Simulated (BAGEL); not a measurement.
# A workflow on GaNH3 (SMILES [NH2][GaH])

We compute a series of 8 runs (UHF/def2-SVP) of GaH3N. 

The results are computed with BAGEL 1.2.2.

3 further runs of the same task are left out: 3 set aside as unsound or not needed.

## (1) The structure to begin with

GaNH3: 5 atoms, total charge 0, spin state doublet. SMILES: `[NH2][GaH]`. One bond was lengthened or shortened from a relaxed shape.

Bond lengths: N1–Ga2 1.825 Å, N1–H3 1.008 Å, N1–H4 1.006 Å, Ga2–H5 1.355 Å. Angles: N1–Ga2–H5 116.9°, Ga2–N1–H3 123.8°, Ga2–N1–H4 124.3°, H3–N1–H4 111.9°.

## (2) The energy at UHF/def2-SVP (density fitting with svp-jkfit) (run 1)

Input file input.json:

```json
{ "bagel" : [

{
  "title" : "molecule",
  "basis" : "svp",
  "df_basis" : "svp-jkfit",
  "angstrom" : true,
  "geometry" : [
    { "atom" : "N", "xyz" : [   -0.257996,   -0.486744,   -0.062369 ] },
    { "atom" : "Ga", "xyz" : [    0.769404,    0.980156,    0.289931 ] },
    { "atom" : "H", "xyz" : [   -0.992896,   -0.504044,   -0.752169 ] },
    { "atom" : "H", "xyz" : [   -0.161296,   -1.372044,    0.404931 ] },
    { "atom" : "H", "xyz" : [    0.508200,    2.097900,   -0.430100 ] }
  ]
},
{
  "title" : "uhf",
  "nopen" : 1
},
{
  "title" : "print",
  "file" : "orbitals.molden",
  "orbitals" : true
}

]}
```

The run is started by

```
$ BAGEL_NUM_THREADS=1 BAGEL input.json > input.out
```

Log:

```text
* using 1 threads per process

  ===============================================================
  ===============================================================

  *** Geometry ***

  { "atom" : "N", "xyz" : [     -0.487542,     -0.919813,     -0.117860 ] },
  { "atom" : "Ga", "xyz" : [      1.453963,      1.852226,      0.547890 ] },
  { "atom" : "H", "xyz" : [     -1.876302,     -0.952505,     -1.421393 ] },
  { "atom" : "H", "xyz" : [     -0.304805,     -2.592787,      0.765209 ] },
  { "atom" : "H", "xyz" : [      0.960359,      3.964456,     -0.812771 ] },

  Number of auxiliary basis functions:      397

  Since a DF basis is specified, we compute 2- and 3-index integrals:
    o Being stored without compression. Storage requirement is 0.012 GB

  Number of basis functions:       61
  Number of electrons      :       41

    * METHOD: MOLECULE                             0.13

  *** Open-shell HF ***

  === Nuclear Repulsion ===
    97.3428110659

      * DIIS with orbital gradients will be used.

  === UHF iteration (svp) ===
      0      -1978.93898176          0.04844522           0.04
      1      -1979.03943218          0.03618667           0.04
      2      -1979.08156514          0.02364192           0.04
[... 14 lines of this table left out ...]
     17      -1979.11412616          0.00000001           0.04
    * SCF iteration converged.

    * S^2 (UHF) is 0.7540

    * Permanent dipole moment:
           (    0.162360,     0.174076,     0.080460) a.u.

    * METHOD: UHF                                  0.80

    * METHOD: PRINT                                0.00

  ===============================================================
```

It took 1.2 s on 1 thread of Intel Xeon 6975P-C (Granite Rapids), shared host; peak memory 0.14 GiB.

## (3) Bond 5-2 at 1.594 A: the energy at UHF/def2-SVP (density fitting with svp-jkfit) (run 2)

Input file input.json:

```json
{ "bagel": [

{
  "title": "molecule",
  "basis": "svp",
  "df_basis": "svp-jkfit",
  "angstrom": true,
  "geometry": [
    { "atom": "N", "xyz": [      -0.211905,      -0.683979,       0.064686 ] },
    { "atom": "Ga", "xyz": [       0.815495,       0.782921,       0.416986 ] },
    { "atom": "H", "xyz": [      -0.946805,      -0.701279,      -0.625114 ] },
    { "atom": "H", "xyz": [      -0.115205,      -1.569279,       0.531986 ] },
    { "atom": "H", "xyz": [       0.508200,       2.097900,      -0.430100 ] }
  ]
},

{ "title": "uhf", "nopen": 1 },

{ "title": "print", "file": "orbitals.molden", "orbitals": true }

]}
```

The run is started by

```
$ BAGEL_NUM_THREADS=1 BAGEL input.json > input.out
```

Log:

```text
* using 1 threads per process

  ===============================================================
  ===============================================================

  *** Geometry ***

  { "atom" : "N", "xyz" : [     -0.400442,     -1.292533,      0.122239 ] },
  { "atom" : "Ga", "xyz" : [      1.541062,      1.479506,      0.787989 ] },
  { "atom" : "H", "xyz" : [     -1.789202,     -1.325225,     -1.181294 ] },
  { "atom" : "H", "xyz" : [     -0.217706,     -2.965508,      1.005308 ] },
  { "atom" : "H", "xyz" : [      0.960359,      3.964456,     -0.812771 ] },

  Number of auxiliary basis functions:      397

  Since a DF basis is specified, we compute 2- and 3-index integrals:
    o Being stored without compression. Storage requirement is 0.012 GB

  Number of basis functions:       61
  Number of electrons      :       41

    * METHOD: MOLECULE                             0.09

  *** Open-shell HF ***

  === Nuclear Repulsion ===
    95.4201038072

      * DIIS with orbital gradients will be used.

  === UHF iteration (svp) ===
      0      -1978.95853124          0.04807725           0.04
      1      -1979.05826012          0.03605864           0.04
      2      -1979.10090981          0.02358027           0.04
[... 15 lines of this table left out ...]
     18      -1979.13376994          0.00000001           0.04
    * SCF iteration converged.

    * S^2 (UHF) is 0.7562

    * Permanent dipole moment:
           (    0.123518,     0.356194,    -0.033407) a.u.

    * METHOD: UHF                                  0.85

    * METHOD: PRINT                                0.00

  ===============================================================
```

Run time: 1.2 s. Hardware: 1 thread of Intel Xeon 6975P-C (Granite Rapids), shared host; peak memory 0.14 GiB.

Runs 3 to 7 aren't shown in full; the table further down has their settings and results.

## (4) Bond 5-2 at 4.464 A: the energy at UHF/def2-SVP (density fitting with svp-jkfit) (run 8)

Input file hf.json:

```json
{ "bagel" : [

{
  "title" : "molecule",
  "basis" : "svp",
  "df_basis" : "svp-jkfit",
  "angstrom" : true,
  "geometry" : [
    { "atom" : "N", "xyz" : [    0.341249,   -3.051040,    1.589506 ] },
    { "atom" : "Ga", "xyz" : [    1.368649,   -1.584140,    1.941806 ] },
    { "atom" : "H", "xyz" : [   -0.393651,   -3.068340,    0.899706 ] },
    { "atom" : "H", "xyz" : [    0.437949,   -3.936340,    2.056806 ] },
    { "atom" : "H", "xyz" : [    0.508200,    2.097900,   -0.430100 ] }
  ]
},
{ "title" : "uhf", "nopen" : 1 },
{ "title" : "print", "file" : "orbitals.molden", "orbitals" : true }

]}
```

The run is started by

```
$ BAGEL_NUM_THREADS=1 BAGEL hf.json > hf.out
```

Log:

```text
* using 1 threads per process

  ===============================================================
  ===============================================================

  *** Geometry ***

  { "atom" : "N", "xyz" : [      0.644867,     -5.765630,      3.003731 ] },
  { "atom" : "Ga", "xyz" : [      2.586372,     -2.993591,      3.669482 ] },
  { "atom" : "H", "xyz" : [     -0.743893,     -5.798322,      1.700198 ] },
  { "atom" : "H", "xyz" : [      0.827604,     -7.438605,      3.886800 ] },
  { "atom" : "H", "xyz" : [      0.960359,      3.964456,     -0.812771 ] },

  Number of auxiliary basis functions:      397

  Since a DF basis is specified, we compute 2- and 3-index integrals:
    o Being stored without compression. Storage requirement is 0.012 GB

  Number of basis functions:       61
  Number of electrons      :       41

    * METHOD: MOLECULE                             0.09

  *** Open-shell HF ***

  === Nuclear Repulsion ===
    88.0773113163

      * DIIS with orbital gradients will be used.

  === UHF iteration (svp) ===
      0      -1978.89360138          0.05030048           0.04
      1      -1978.99784234          0.03873350           0.04
      2      -1979.04390507          0.02521331           0.04
[... 15 lines of this table left out ...]
     18      -1979.08065335          0.00000000           0.04
    * SCF iteration converged.

    * S^2 (UHF) is 0.7502

    * Permanent dipole moment:
           (    0.353838,     0.501086,     0.123078) a.u.

    * METHOD: UHF                                  0.80

    * METHOD: PRINT                                0.00

  ===============================================================
```

Run time: 1.1 s. Hardware: 1 thread of Intel Xeon 6975P-C (Granite Rapids), shared host; peak memory 0.14 GiB.

## (5) All runs side by side

| run | partner | energy (Eh) | dipole moment (D) | ⟨S²⟩ | wall time |
| --- | --- | --- | --- | --- | --- |
| 1 | bond 5-2 at 1.355 A | -1979.114126 | 0.64 | 0.754 | 1.2 s |
| 2 | bond 5-2 at 1.594 A | -1979.133770 | 0.96 | 0.756 | 1.2 s |
| 3 | bond 5-2 at 1.833 A | -1979.123441 | 1.51 | 0.768 | 1.3 s |
| 4 | bond 5-2 at 2.152 A | -1979.099829 | 1.93 | 0.853 | 1.3 s |
| 5 | bond 5-2 at 2.551 A | -1979.084213 | 1.69 | 0.911 | 1.3 s |
| 6 | bond 5-2 at 3.029 A | -1979.080233 | 1.58 | 0.832 | 1.2 s |
| 7 | bond 5-2 at 3.666 A | -1979.080329 | 1.58 | 0.760 | 1.2 s |
| 8 | bond 5-2 at 4.464 A | -1979.080653 | 1.59 | 0.750 | 1.1 s |

## (6) What came out

| quantity | value |
| --- | --- |
| bond 5-2 at 4.464 A: total energy | -1979.08065 Eh |
| bond 5-2 at 4.464 A: dipole moment | 1.59 D |
| bond 5-2 at 4.464 A: ⟨S²⟩ | 0.750 |

What this shows: The lowest energy is that of run 2; the highest lies 1.457 eV above it. Spin contamination of the reference: run 5 ⟨S²⟩ = 0.91, run 4 ⟨S²⟩ = 0.85. All runs together took 10 s, the longest 1.3 s.
